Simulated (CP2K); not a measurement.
**C2H4N2Si (SMILES C=N[SiH2]C#N) at PM6**

What is the vertical ionisation energy of C2H4N2Si at PM6? 

The results are computed with CP2K 2026.2.

4 further runs of the same task are left out: 1 that didn't finish, 3 set aside as unsound or not needed.

**1. The molecule**

The species is C2H4N2Si (9 atoms), meant as a singlet with charge 0. As SMILES, `C=N[SiH2]C#N`. The coordinates come from a GFN2-xTB relaxation. This is one conformer, not always the lowest.

Bond lengths: C1–N2 1.246 Å, N2–Si3 1.717 Å, Si3–C4 1.869 Å, C4–N5 1.145 Å, C1–H6 1.094 Å, C1–H7 1.087 Å, Si3–H8 1.468 Å, Si3–H9 1.459 Å. Some angles: C1–N2–Si3 136.9°, N2–Si3–C4 101.4°, Si3–C4–N5 178.3°, N2–C1–H6 125.0°, N2–C1–H7 119.2°, N2–Si3–H8 120.7°, N2–Si3–H9 104.1°, C4–Si3–H8 106.2°, C4–Si3–H9 109.7°, H6–C1–H7 115.8°.

**2. A single-point energy at PM6**

Contents of molecule.xyz:

```xyz
9

C      1.347660     0.824080     0.994470
N      0.669680     0.554920    -0.015800
Si    -0.938530     0.053400    -0.349030
C     -0.643660    -1.575130    -1.217140
N     -0.496650    -2.579230    -1.746650
H      0.982050     0.783810     2.024350
H      2.384800     1.127050     0.872380
H     -1.877610    -0.228690     0.743450
H     -1.427720     1.039790    -1.306010
```

Contents of calc.inp:

```
&GLOBAL
  PROJECT calc
  RUN_TYPE ENERGY
  PRINT_LEVEL MEDIUM
&END GLOBAL
&FORCE_EVAL
  METHOD Quickstep
  &DFT
    CHARGE 0
    MULTIPLICITY 1
    &QS
      METHOD PM6
      EPS_DEFAULT 1.0E-10
      &SE
        &COULOMB
          CUTOFF [angstrom] 50
          RC_RANGE [angstrom] 0
        &END COULOMB
        &EXCHANGE
          CUTOFF [angstrom] 50
          RC_RANGE [angstrom] 0
        &END EXCHANGE
      &END SE
    &END QS
    &POISSON
      PERIODIC NONE
      POISSON_SOLVER ANALYTIC
    &END POISSON
    &SCF
      SCF_GUESS ATOMIC
      EPS_SCF 1.0E-06
      MAX_SCF 50
      &OT ON
        MINIMIZER DIIS
        PRECONDITIONER FULL_ALL
      &END OT
      &OUTER_SCF
        EPS_SCF 1.0E-06
        MAX_SCF 10
      &END OUTER_SCF
    &END SCF
    # extra output
    &PRINT
      &MOMENTS
        PERIODIC F
        REFERENCE COM
        MAX_MOMENT 1
      &END MOMENTS
      &MO_CUBES
        NLUMO 1
        NHOMO -1
        WRITE_CUBE F
      &END MO_CUBES
      &HIRSHFELD OFF
      &END HIRSHFELD
    &END PRINT
  &END DFT
  &SUBSYS
    # vacuum box
    &CELL
      ABC [angstrom] 12.3 11.7 11.8
      PERIODIC NONE
    &END CELL
    &TOPOLOGY
      COORD_FILE_NAME molecule.xyz
      COORD_FILE_FORMAT XYZ
      &CENTER_COORDINATES
      &END CENTER_COORDINATES
    &END TOPOLOGY
  &END SUBSYS
&END FORCE_EVAL
```

Run with:

```bash
$ OMP_NUM_THREADS=1 cp2k.psmp calc.inp > calc.out
```

What it wrote:

```text
CP2K| version string:                                       CP2K version 2026.2
[...]
 GLOBAL| Method name                                                        CP2K
[...]
 GLOBAL| Run type                                                         ENERGY
[...]
                             - Atoms:                                          9
[...]
                             - Spherical basis functions:                     29
[...]
 Number of electrons:                                                         26
[...]
     1 OT DIIS     0.15E+00    0.0     0.35246595       -21.7379631898 -2.17E+01
[...]
    11 OT DIIS     0.15E+00    0.0     0.00000032       -26.8375744849 -1.05E-10
  *** SCF run converged in    11 steps ***
  Core-core repulsion energy [eV]:                           1507.55261404387466
  Core Hamiltonian energy [eV]:                             -1153.37092569392485
  Two-electron integral energy [eV]:                        -2168.93845887394264
  Electronic energy [eV]:                                   -2237.84015513089571
  Total energy [eV]:                                         -730.28754108702151
  Atomic reference energy [eV]:                               732.08107806070370
  Heat of formation [kcal/mol]:                                41.35994844681787
[...]
 SE_DIPOLE| Moment [Debye]         -0.13661100      -3.40781929      -3.80636570
 SE_DIPOLE| Derivative [a.u.]       0.00000000       0.00000000       0.00000000
 *** WARNING in qs_scf_post_se.F:140 :: Printing of MO cube files not ***
 *** implemented for Semi-Empirical method.                           ***
 ENERGY| Total FORCE_EVAL ( QS ) energy [hartree]            -26.837574484881131
[...]
```

It took 1.4 s on 1 thread of Intel Xeon 6975P-C (Granite Rapids), shared host; peak memory 0.19 GiB.

**3. The doublet cation**

molecule.xyz is that of step 2.

Contents of gas.inp:

```
&FORCE_EVAL
   METHOD QUICKSTEP
   &DFT
      CHARGE 1
      MULTIPLICITY 2
      LSD T
      &QS
         METHOD PM6
         EPS_DEFAULT 1.0E-10
         &SE
            &COULOMB
               CUTOFF [angstrom] 50
               RC_RANGE [angstrom] 0
            &END COULOMB
            &EXCHANGE
               CUTOFF [angstrom] 50
               RC_RANGE [angstrom] 0
            &END EXCHANGE
         &END SE
      &END QS
      &POISSON
         PERIODIC NONE
         POISSON_SOLVER ANALYTIC
      &END POISSON
      &SCF
         SCF_GUESS ATOMIC
         EPS_SCF 1.0E-06
         MAX_SCF 30
         &OT ON
            MINIMIZER CG
            PRECONDITIONER FULL_ALL
         &END OT
         &OUTER_SCF
            EPS_SCF 1.0E-06
            MAX_SCF 8
         &END OUTER_SCF
      &END SCF
      &PRINT
         &MOMENTS
            PERIODIC F
            REFERENCE COM
            MAX_MOMENT 1
         &END MOMENTS
         &MO_CUBES
            NLUMO 5
            NHOMO -1
            WRITE_CUBE F
         &END MO_CUBES
         &HIRSHFELD OFF
         &END HIRSHFELD
      &END PRINT
   &END DFT
   &SUBSYS
      &CELL
         ABC [angstrom] 12.3 11.7 11.8
         PERIODIC NONE
      &END CELL
      &TOPOLOGY
         COORD_FILE_NAME molecule.xyz
         COORD_FILE_FORMAT XYZ
         &CENTER_COORDINATES
         &END CENTER_COORDINATES
      &END TOPOLOGY
   &END SUBSYS
&END FORCE_EVAL

&GLOBAL
   PROJECT gas
   RUN_TYPE ENERGY
   PRINT_LEVEL MEDIUM
&END GLOBAL
```

Run with:

```bash
$ OMP_NUM_THREADS=1 cp2k.psmp -i gas.inp > gas.out 2>&1
```

What it wrote:

```text
CP2K| version string:                                       CP2K version 2026.2
[...]
 GLOBAL| Method name                                                        CP2K
[...]
 GLOBAL| Run type                                                         ENERGY
[...]
                             - Atoms:                                          9
[...]
                             - Spherical basis functions:                     29
[...]
 Number of electrons:                                                         13
[...]
     1 OT CG       0.15E+00    0.0     0.17856981       -21.2345525746 -2.12E+01
[...]
    10 OT CG       0.84E+00    0.0     0.00000081       -26.5021689319 -2.37E-09
  *** SCF run converged in    10 steps ***
  Core-core repulsion energy [eV]:                           1507.55261404387466
  Core Hamiltonian energy [eV]:                             -1119.70164726623307
  Two-electron integral energy [eV]:                        -2218.02331723182897
  Electronic energy [eV]:                                   -2228.71330588214778
  Total energy [eV]:                                         -721.16069183827312
  Atomic reference energy [eV]:                               732.08107806070370
  Heat of formation [kcal/mol]:                               251.83010877762487
[...]
 SE_DIPOLE| Moment [Debye]         -3.09528159      -6.71275926      -6.29439369
 SE_DIPOLE| Derivative [a.u.]       0.00000000       0.00000000       0.00000000
 *** WARNING in qs_scf_post_se.F:140 :: Printing of MO cube files not ***
 *** implemented for Semi-Empirical method.                           ***
 ENERGY| Total FORCE_EVAL ( QS ) energy [hartree]            -26.502168931938279
[...]
```

It took 2 s on 1 thread of Intel Xeon 6975P-C (Granite Rapids), shared host; peak memory 0.19 GiB.

**4. What came out**

Level: PM6.

| quantity | value |
| --- | --- |
| singlet C2H4N2Si: total energy | -26.83757 Eh |
| singlet C2H4N2Si: dipole moment | 5.11 D |
| singlet C2H4N2Si: heat of formation | 41.4 kcal/mol |
| doublet cation: total energy | -26.50217 Eh |
| doublet cation: heat of formation | 251.8 kcal/mol |
| vertical ionisation energy (to the doublet cation) | 9.127 eV |

In words: The vertical ionisation energy comes to 9.13 eV (881 kJ/mol).
